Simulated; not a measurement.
# TiCl2: energy against volume, part 2 of 2

This session on TiCl2 sets out to follow the energy without spin against volume.

DFT PBE, scalar-relativistic, plane waves, PAW. The steps go on from the part before.

### Step 5. V/V0 = 0.96, start: no spin polarisation

input.yaml

```yaml
crystal:
  lattice:
    - [0.0, 3.0874710849, 3.0874710849]
    - [3.0874710849, 0.0, 3.0874710849]
    - [3.0874710849, 3.0874710849, 0.0]
  atoms:
    - { symbol: Ti, position: [0.0, 0.0, 0.0] }
    - { symbol: Cl, position: [0.25, 0.25, 0.25] }
    - { symbol: Cl, position: [0.75, 0.75, 0.75] }
basis:
  ecutwfc: 420
kpoints:
  mp_grid: { grid: [8, 8, 8] }
hamiltonian:
  xc: pbe
scf:
  occupations: { method: gaussian, width: 0.02 }
output:
  forces: true
  stress: true
  eigenvalues: true
```

Command:

```
dft run input.yaml --threads 1 --pin off --max-ram 2560MiB --backend cpu --events-out ev --progress --plain --runs-dir out
```

What it wrote:

```text
Warning: RAYON_NUM_THREADS=1 ignored (pool sized by the plan → 1); use --threads N
Engine: dft, x86_64-unknown-linux-gnu
Pseudopotentials: kind: paw
Pseudopotential: Ti, paw, valence charge 12, recommended cutoff 420 eV (normal), Ti.paw
Pseudopotential: Cl, paw, valence charge 7, recommended cutoff 420 eV (normal), Cl.paw
Functional definition: PBE
  parameter kappa = 0.804
  parameter beta = 0.06672455060314922
  exchange = pbe_x(kappa = kappa, mu = beta*pi^2/3)
  correlation = pbe_c(beta = beta)
Crystal: 3 atoms, lattice volume = 58.862 Å³
Basis set: ecut = 420 eV, 1139 PW (Γ), exchange–correlation on 60×60×60 points (8 copies of the dense FFT grid, shifted against one another)
Bands: 17, of which v1, the nominal top of the filled ones, is band 13 counted from 1 (12 counted from 0)
Symmetry: 48 space group operations
Space group: Fm-3m (ITA 225), of the structure as read, at distance tolerance 3.9e-5 Å
k-points: 29 of 512
Non-local potential: Ti, projectors of the file, l = 0: 3, l = 1: 2, l = 2: 3, l = 3: 1
Non-local potential: Cl, projectors of the file, l = 0: 2, l = 1: 2, l = 2: 2
PAW form: soft (Blöchl's): semilocal exchange-correlation on the pseudo side does not see the compensation charge
PAW one-centre angular grid: Ti, 590 points (default); XC on 64 Gauss nodes
PAW one-centre angular grid: Cl, 110 points (default); XC on 64 Gauss nodes
Initial density: superposition of atomic densities (neutral atoms: chi_scale 0, normalization atom), corrected by the library's trained network
Initial wavefunctions: pseudopotential atomic-orbital guess
Functional: x = pbe(κ = 0.804, μ = 0.2195149727645171), c = pbe(β = 0.06672455060314922)
SCF iter   1: F=—  HF=-4661.381604 eV  |F-HF|=—  |Δ(HF+E_count)|=         —  Δρ=7.64e-3  dr2=1.91e-2  ethr=1.77e-3  ⟨swp⟩=5.7  Hψ=2455  notcnv=0
preconditioner: auto → LDOS  [metal: Δε(μ)=0.018 eV  Ē_g=8.572 eV  σ=0.020 eV  W_gap=0.40  n_scr=14 (ndim 8)  ℏωp=20.5 eV  f_vac=0.048  D(μ)=13.21/eV (n_scr^D=258)  β→1.0]
SCF iter   2: F=—  HF=-4661.386621 eV  |F-HF|=—  |Δ(HF+E_count)|=   5.02e-3  Δρ=3.35e-3  dr2=1.03e-2  ethr=7.35e-5  ⟨swp⟩=2.0  Hψ=837  notcnv=0  defer=1
SCF iter   3: F=—  HF=-4661.386302 eV  |F-HF|=—  |Δ(HF+E_count)|=   3.19e-4  Δρ=2.54e-3  dr2=6.58e-3  ethr=3.96e-5  ⟨swp⟩=2.0  Hψ=597  notcnv=0  defer=1
SCF iter   4: F=—  HF=-4661.385477 eV  |F-HF|=—  |Δ(HF+E_count)|=   8.26e-4  Δρ=1.48e-3  dr2=1.13e-3  ethr=2.53e-5  ⟨swp⟩=2.0  Hψ=787  notcnv=0  defer=1
SCF iter   5: F=—  HF=-4661.385195 eV  |F-HF|=—  |Δ(HF+E_count)|=   2.82e-4  Δρ=2.52e-4  dr2=4.86e-5  ethr=4.34e-6  ⟨swp⟩=2.0  Hψ=868  notcnv=0  defer=1
SCF iter   6: F=—  HF=-4661.385416 eV  |F-HF|=—  |Δ(HF+E_count)|=   2.21e-4  Δρ=9.21e-5  dr2=6.62e-6  ethr=1.87e-7  ⟨swp⟩=2.0  Hψ=755  notcnv=0  defer=1
SCF iter   7: F=—  HF=-4661.385420 eV  |F-HF|=—  |Δ(HF+E_count)|=   4.31e-6  Δρ=1.84e-5  dr2=1.83e-7  ethr=2.55e-8  ⟨swp⟩=2.0  Hψ=849  notcnv=0  defer=1
SCF iter   8: F=-4661.385420 eV  HF=-4661.385420 eV  |F-HF|=1.56e-8  |Δ(HF+E_count)|=   2.99e-7  Δρ=4.09e-6  dr2=5.26e-9  ethr=3.85e-10  ⟨swp⟩=5.4  Hψ=2115  notcnv=0
SCF 1 converged in 8 iterations: F = -4661.385420 eV  dr2 = 5.26e-9
SCF converged after 8 iterations
Free energy (F): -4661.385420 eV
Harris-Foulkes:  -4661.385420 eV  (|F-HF|=1.56e-8)
Internal energy: -4661.382594 eV  (E = F + TS)
E sigma→0 (E₀):  -4661.384007 eV
Entropy (-TS):   -0.002826 eV (-0.942 meV/atom)
Fermi energy:    9.313209 eV
--- Per-component energies (eV) ---
  E_band       = -216.082231
  E_kinetic    = 594.707183
  E_local      = -1479.827267  (includes V_loc(G=0)·N_el)
  E_nonlocal   = 68.650549
  E_hartree    = 565.740628
  E_xc         = -311.089263
  E_vxc        = -365.292127  (∫ρ·V_xc dr)
  E_paw        = -2367.182622  (= ΣΔE_a)
  E_vpaw       = -165.803229  (= ΣTr[D̂ρ^β])
  E_aug_tail   = 0.000306  (compensation charges beyond the density's cutoff)
  E_ewald      = -1732.382107
  E_smearing   = -0.002826  (= −TS)
  E_closure    = -0.000000  (closes the sum)
  Σ components = -4661.385420   (vs F -4661.385420, Δ=0.00e0)
--- Forces (eV/Å), atoms counted from 1 ---
  atom   1  Ti     0.00000000     0.00000000     0.00000000
  atom   2  Cl     0.00000000     0.00000000     0.00000000
  atom   3  Cl     0.00000000    -0.00000000    -0.00000000
  max |Σ_I F_I| component: 4.63e-18 eV/Å
--- Stress (GPa, compression-positive) ---
       -0.443115      -0.000000       0.000000
       -0.000000      -0.443115      -0.000000
        0.000000      -0.000000      -0.443115
  P = ⅓ Tr σ = -0.4431 GPa (-4.431 kbar)
--- Band table (eV; the first three rows and the last of 29) ---
  k-point 0: bands = ["-48.6076", "-24.8847", "-24.8847", "-24.8847", "-9.0011", "-6.8569", "2.4605", "2.4605", "2.4605", "5.3135", "5.3135", "5.3135", "8.9643", "8.9643", "11.1866", "11.1866", "11.1866"]
  k-point 1: bands = ["-48.6075", "-24.8869", "-24.8850", "-24.8850", "-8.9166", "-6.9518", "2.5324", "2.5324", "2.5995", "4.9903", "5.1105", "5.1105", "9.0926", "9.0926", "10.7962", "11.0653", "11.0653"]
  k-point 2: bands = ["-48.6073", "-24.8923", "-24.8857", "-24.8857", "-8.6808", "-7.2048", "2.7376", "2.7376", "2.9195", "4.3258", "4.6475", "4.6475", "9.2739", "9.2739", "10.2320", "10.9199", "10.9199"]
  k-point 28: bands = ["-48.6068", "-24.8950", "-24.8950", "-24.8895", "-7.8728", "-7.8728", "1.5696", "1.7765", "3.6563", "3.6563", "5.3601", "5.9761", "9.4424", "9.4466", "10.0420", "10.0420", "10.5344"]
```

Run time: 4.5 s. Hardware: 1 thread of Intel Xeon at 2.50GHz (Skylake/Cascade Lake), shared host; peak memory 0.35 GiB.

This run gives -1553.7947 eV/atom at zero smearing, pressure -0.44 GPa and no gap on the mesh.

### Step 6. V/V0 = 1.04, start: no spin polarisation

input.yaml: that of step 5 with these lines changed.

```diff
@@ -2,5 +2,5 @@
   lattice:
-    - [0.0, 3.0874710849, 3.0874710849]
-    - [3.0874710849, 0.0, 3.0874710849]
-    - [3.0874710849, 3.0874710849, 0.0]
+    - [0.0, 3.1709563791, 3.1709563791]
+    - [3.1709563791, 0.0, 3.1709563791]
+    - [3.1709563791, 3.1709563791, 0.0]
   atoms:
```

Command:

```
dft run input.yaml --threads 1 --pin off --max-ram 2560MiB --backend cpu --events-out ev --progress --plain --runs-dir out
```

What it wrote:

```text
[... 33 lines left out ...]
SCF 1 converged in 8 iterations: F = -4661.306913 eV  dr2 = 4.58e-9
SCF converged after 8 iterations
Free energy (F): -4661.306913 eV
Harris-Foulkes:  -4661.306913 eV  (|F-HF|=1.74e-8)
Internal energy: -4661.303348 eV  (E = F + TS)
E sigma→0 (E₀):  -4661.305131 eV
Entropy (-TS):   -0.003565 eV (-1.188 meV/atom)
Fermi energy:    8.283784 eV
--- Per-component energies (eV) ---
  E_band       = -239.342086
  E_kinetic    = 591.465497
  E_local      = -1545.470391  (includes V_loc(G=0)·N_el)
  E_nonlocal   = 68.897212
  E_hartree    = 587.483297
  E_xc         = -309.779269
  E_vxc        = -363.476393  (∫ρ·V_xc dr)
  E_paw        = -2367.128243  (= ΣΔE_a)
  E_vpaw       = -165.723743  (= ΣTr[D̂ρ^β])
  E_aug_tail   = 0.000306  (compensation charges beyond the density's cutoff)
  E_ewald      = -1686.771758
  E_smearing   = -0.003565  (= −TS)
  E_closure    = 0.000000  (closes the sum)
  Σ components = -4661.306913   (vs F -4661.306913, Δ=0.00e0)
--- Forces (eV/Å), atoms counted from 1 ---
  atom   1  Ti     0.00000000    -0.00000000     0.00000000
  atom   2  Cl     0.00000000    -0.00000000    -0.00000000
  atom   3  Cl     0.00000000    -0.00000000     0.00000000
  max |Σ_I F_I| component: 1.16e-17 eV/Å
--- Stress (GPa, compression-positive) ---
       -4.373283      -0.000000       0.000000
       -0.000000      -4.373283       0.000000
        0.000000       0.000000      -4.373283
  P = ⅓ Tr σ = -4.3733 GPa (-43.733 kbar)
--- Band table (eV; the first three rows and the last of 29) ---
  k-point 0: bands = ["-49.7317", "-25.9988", "-25.9988", "-25.9988", "-9.5879", "-7.7983", "1.8366", "1.8366", "1.8366", "4.3513", "4.3513", "4.3513", "7.9988", "7.9988", "9.8970", "9.8970", "9.8970"]
  k-point 1: bands = ["-49.7316", "-26.0002", "-25.9990", "-25.9990", "-9.5165", "-7.8742", "1.9011", "1.9011", "1.9496", "4.0527", "4.1806", "4.1806", "8.0974", "8.0974", "9.5950", "9.8038", "9.8038"]
  k-point 2: bands = ["-49.7315", "-26.0036", "-25.9994", "-25.9994", "-9.3171", "-8.0795", "2.0861", "2.0861", "2.2097", "3.4451", "3.7799", "3.7799", "8.2422", "8.2422", "9.1096", "9.6788", "9.6788"]
  k-point 28: bands = ["-49.7313", "-26.0053", "-26.0053", "-26.0018", "-8.6417", "-8.6417", "0.9824", "1.2041", "2.8844", "2.8844", "4.4286", "4.9443", "8.3865", "8.3943", "8.8867", "8.8867", "9.3189"]
```

It took 4.3 s on 1 thread of Intel Xeon at 2.50GHz (Skylake/Cascade Lake), shared host; peak memory 0.36 GiB.

Read-out: -1553.7684 eV/atom at zero smearing, pressure -4.37 GPa and no gap on the mesh.

### Step 7. V/V0 = 1.1, start: no spin polarisation

input.yaml: that of step 6 with these lines changed.

```diff
@@ -2,5 +2,5 @@
   lattice:
-    - [0.0, 3.1709563791, 3.1709563791]
-    - [3.1709563791, 0.0, 3.1709563791]
-    - [3.1709563791, 3.1709563791, 0.0]
+    - [0.0, 3.2307998176, 3.2307998176]
+    - [3.2307998176, 0.0, 3.2307998176]
+    - [3.2307998176, 3.2307998176, 0.0]
   atoms:
```

Command:

```
dft run input.yaml --threads 1 --pin off --max-ram 2560MiB --backend cpu --events-out ev --progress --plain --runs-dir out
```

What it wrote:

```text
Warning: RAYON_NUM_THREADS=1 ignored (pool sized by the plan → 1); use --threads N
[... 9 set-up lines as earlier in the session ...]
Crystal: 3 atoms, lattice volume = 67.447 Å³
Basis set: ecut = 420 eV, 1363 PW (Γ), exchange–correlation on 64×64×64 points (8 copies of the dense FFT grid, shifted against one another)
Bands: 17, of which v1, the nominal top of the filled ones, is band 13 counted from 1 (12 counted from 0)
[... 1 set-up line as earlier in the session ...]
Space group: Fm-3m (ITA 225), of the structure as read, at distance tolerance 4.1e-5 Å
k-points: 29 of 512
[... 8 set-up lines as earlier in the session ...]
SCF iter   1: F=—  HF=-4661.181470 eV  |F-HF|=—  |Δ(HF+E_count)|=         —  Δρ=6.72e-3  dr2=2.36e-2  ethr=1.77e-3  ⟨swp⟩=5.8  Hψ=2409  notcnv=0
preconditioner: auto → LDOS  [metal: Δε(μ)=0.007 eV  Ē_g=7.985 eV  σ=0.020 eV  W_gap=0.19  n_scr=14 (ndim 8)  ℏωp=19.2 eV  f_vac=0.063  D(μ)=20.87/eV (n_scr^D=530)  β→1.0]
SCF iter   2: F=—  HF=-4661.185068 eV  |F-HF|=—  |Δ(HF+E_count)|=   3.60e-3  Δρ=3.58e-3  dr2=1.31e-2  ethr=9.08e-5  ⟨swp⟩=2.0  Hψ=828  notcnv=0
SCF iter   3: F=—  HF=-4661.184561 eV  |F-HF|=—  |Δ(HF+E_count)|=   5.07e-4  Δρ=2.64e-3  dr2=9.39e-3  ethr=5.03e-5  ⟨swp⟩=2.2  Hψ=667  notcnv=0
SCF iter   4: F=—  HF=-4661.183552 eV  |F-HF|=—  |Δ(HF+E_count)|=   1.01e-3  Δρ=1.84e-3  dr2=3.32e-3  ethr=3.61e-5  ⟨swp⟩=2.3  Hψ=794  notcnv=0
SCF iter   5: F=—  HF=-4661.182961 eV  |F-HF|=—  |Δ(HF+E_count)|=   5.91e-4  Δρ=1.37e-4  dr2=1.84e-5  ethr=1.28e-5  ⟨swp⟩=3.0  Hψ=950  notcnv=0
SCF iter   6: F=—  HF=-4661.183025 eV  |F-HF|=—  |Δ(HF+E_count)|=   6.38e-5  Δρ=4.48e-5  dr2=1.86e-6  ethr=7.06e-8  ⟨swp⟩=2.1  Hψ=783  notcnv=0
SCF iter   7: F=—  HF=-4661.183029 eV  |F-HF|=—  |Δ(HF+E_count)|=   4.53e-6  Δρ=1.52e-5  dr2=1.55e-7  ethr=7.16e-9  ⟨swp⟩=2.2  Hψ=895  notcnv=0
SCF iter   8: F=-4661.183030 eV  HF=-4661.183030 eV  |F-HF|=4.78e-9  |Δ(HF+E_count)|=   8.99e-8  Δρ=2.04e-6  dr2=1.75e-9  ethr=3.85e-10  ⟨swp⟩=5.0  Hψ=2093  notcnv=0
SCF 1 converged in 8 iterations: F = -4661.183030 eV  dr2 = 1.75e-9
SCF converged after 8 iterations
Free energy (F): -4661.183030 eV
Harris-Foulkes:  -4661.183030 eV  (|F-HF|=4.78e-9)
Internal energy: -4661.178858 eV  (E = F + TS)
E sigma→0 (E₀):  -4661.180944 eV
Entropy (-TS):   -0.004172 eV (-1.391 meV/atom)
Fermi energy:    7.591953 eV
--- Per-component energies (eV) ---
  E_band       = -254.672276
  E_kinetic    = 589.522381
  E_local      = -1591.131154  (includes V_loc(G=0)·N_el)
  E_nonlocal   = 69.087242
  E_hartree    = 602.941810
  E_xc         = -308.956216
  E_vxc        = -362.332284  (∫ρ·V_xc dr)
  E_paw        = -2367.115195  (= ΣΔE_a)
  E_vpaw       = -165.703108  (= ΣTr[D̂ρ^β])
  E_aug_tail   = 0.000306  (compensation charges beyond the density's cutoff)
  E_ewald      = -1655.528032
  E_smearing   = -0.004172  (= −TS)
  E_closure    = 0.000000  (closes the sum)
  Σ components = -4661.183030   (vs F -4661.183030, Δ=0.00e0)
--- Forces (eV/Å), atoms counted from 1 ---
  atom   1  Ti    -0.00000000     0.00000000     0.00000000
  atom   2  Cl     0.00000000    -0.00000000    -0.00000000
  atom   3  Cl     0.00000000    -0.00000000     0.00000000
  max |Σ_I F_I| component: 4.16e-17 eV/Å
--- Stress (GPa, compression-positive) ---
       -6.299813       0.000000       0.000000
        0.000000      -6.299813      -0.000000
        0.000000      -0.000000      -6.299813
  P = ⅓ Tr σ = -6.2998 GPa (-62.998 kbar)
--- Band table (eV; the first three rows and the last of 29) ---
  k-point 0: bands = ["-50.4809", "-26.7427", "-26.7427", "-26.7427", "-9.9761", "-8.4058", "1.4284", "1.4284", "1.4284", "3.7280", "3.7280", "3.7280", "7.3451", "7.3451", "9.0440", "9.0440", "9.0440"]
  k-point 1: bands = ["-50.4808", "-26.7437", "-26.7428", "-26.7428", "-9.9129", "-8.4707", "1.4881", "1.4881", "1.5262", "3.4463", "3.5765", "3.5765", "7.4270", "7.4270", "8.7895", "8.9659", "8.9659"]
  k-point 2: bands = ["-50.4808", "-26.7461", "-26.7432", "-26.7432", "-9.7365", "-8.6477", "1.6598", "1.6598", "1.7511", "2.8771", "3.2148", "3.2148", "7.5503", "7.5503", "8.3548", "8.8539", "8.8539"]
  k-point 28: bands = ["-50.4806", "-26.7474", "-26.7474", "-26.7449", "-9.1435", "-9.1435", "0.6029", "0.8322", "2.3829", "2.3829", "3.8196", "4.2756", "7.6785", "7.6885", "8.1215", "8.1215", "8.5159"]
```

Wall time 5.5 s (1 thread of Intel Xeon at 2.50GHz (Skylake/Cascade Lake), shared host); peak memory 0.37 GiB.

Result: -1553.7270 eV/atom at zero smearing, pressure -6.30 GPa and no gap on the mesh.

### Step 8. V/V0 = 1.18, start: no spin polarisation

input.yaml: that of step 7 with these lines changed.

```diff
@@ -2,5 +2,5 @@
   lattice:
-    - [0.0, 3.2307998176, 3.2307998176]
-    - [3.2307998176, 0.0, 3.2307998176]
-    - [3.2307998176, 3.2307998176, 0.0]
+    - [0.0, 3.3072966965, 3.3072966965]
+    - [3.3072966965, 0.0, 3.3072966965]
+    - [3.3072966965, 3.3072966965, 0.0]
   atoms:
```

Command:

```
dft run input.yaml --threads 1 --pin off --max-ram 2560MiB --backend cpu --events-out ev --progress --plain --runs-dir out
```

What it wrote:

```text
[... 32 lines left out ...]
SCF 1 converged in 7 iterations: F = -4660.962431 eV  dr2 = 2.42e-8
SCF converged after 7 iterations
Free energy (F): -4660.962431 eV
Harris-Foulkes:  -4660.962431 eV  (|F-HF|=2.20e-8)
Internal energy: -4660.957413 eV  (E = F + TS)
E sigma→0 (E₀):  -4660.959922 eV
Entropy (-TS):   -0.005018 eV (-1.673 meV/atom)
Fermi energy:    6.757418 eV
--- Per-component energies (eV) ---
  E_band       = -272.811382
  E_kinetic    = 587.428747
  E_local      = -1647.844068  (includes V_loc(G=0)·N_el)
  E_nonlocal   = 69.335171
  E_hartree    = 622.507551
  E_xc         = -308.028252
  E_vxc        = -361.039030  (∫ρ·V_xc dr)
  E_paw        = -2367.120748  (= ΣΔE_a)
  E_vpaw       = -165.707224  (= ΣTr[D̂ρ^β])
  E_aug_tail   = 0.000302  (compensation charges beyond the density's cutoff)
  E_ewald      = -1617.236116
  E_smearing   = -0.005018  (= −TS)
  E_closure    = -0.000000  (closes the sum)
  Σ components = -4660.962431   (vs F -4660.962431, Δ=0.00e0)
--- Forces (eV/Å), atoms counted from 1 ---
  atom   1  Ti     0.00000000    -0.00000000     0.00000000
  atom   2  Cl     0.00000000    -0.00000000    -0.00000000
  atom   3  Cl     0.00000000    -0.00000000     0.00000000
  max |Σ_I F_I| component: 1.39e-17 eV/Å
--- Stress (GPa, compression-positive) ---
       -7.969480      -0.000000       0.000000
       -0.000000      -7.969480       0.000000
        0.000000      -0.000000      -7.969480
  P = ⅓ Tr σ = -7.9695 GPa (-79.695 kbar)
--- Band table (eV; the first three rows and the last of 29) ---
  k-point 0: bands = ["-51.3775", "-27.6345", "-27.6345", "-27.6345", "-10.4368", "-9.1099", "0.9492", "0.9492", "0.9492", "3.0032", "3.0032", "3.0032", "6.5518", "6.5518", "8.0306", "8.0306", "8.0306"]
  k-point 1: bands = ["-51.3775", "-27.6351", "-27.6346", "-27.6346", "-10.3829", "-9.1632", "1.0033", "1.0033", "1.0311", "2.7421", "2.8725", "2.8725", "6.6166", "6.6166", "7.8228", "7.9674", "7.9674"]
  k-point 2: bands = ["-51.3775", "-27.6367", "-27.6348", "-27.6348", "-10.2324", "-9.3100", "1.1596", "1.1596", "1.2185", "2.2190", "2.5546", "2.5546", "6.7170", "6.7170", "7.4456", "7.8704", "7.8704"]
  k-point 28: bands = ["-51.3774", "-27.6376", "-27.6376", "-27.6359", "-9.7312", "-9.7312", "0.1624", "0.3983", "1.7983", "1.7983", "3.1060", "3.4978", "6.8264", "6.8388", "7.2106", "7.2106", "7.5623"]
```

It took 4.5 s on 1 thread of Intel Xeon at 2.50GHz (Skylake/Cascade Lake), shared host; peak memory 0.37 GiB.

Result: -1553.6533 eV/atom at zero smearing, pressure -7.97 GPa and no gap on the mesh.

### Step 9. The sweep of the volume side by side

The cell is scaled evenly at fixed fractional positions; V0 is the volume of the base cell. Start: no spin polarisation.

| V/V0 | energy above the lowest (meV/atom) | pressure (GPa) |
| --- | --- | --- |
| 0.80 | 133 | 16.1 |
| 0.86 | 42.8 | 8.0 |
| 0.92 | 4.53 | 2.3 |
| 0.96 | 0.00 | -0.4 |
| 1.00 | 8.15 | -2.6 |
| 1.04 | 26.3 | -4.4 |
| 1.10 | 67.7 | -6.3 |
| 1.18 | 141 | -8.0 |

### Step 10. Results

This closing draws on all 2 parts.

| quantity | value |
| --- | --- |
| lowest point, start “no spin polarisation” | V/V0 = 0.96 |

What this shows: For the start “no spin polarisation” the lowest point lies at V/V0 = 0.96. The pressure passes through zero near V/V0 = 0.954, about 19.49 Å³/atom. The base cell is magnetic, so this curve without spin is not the ground state's.
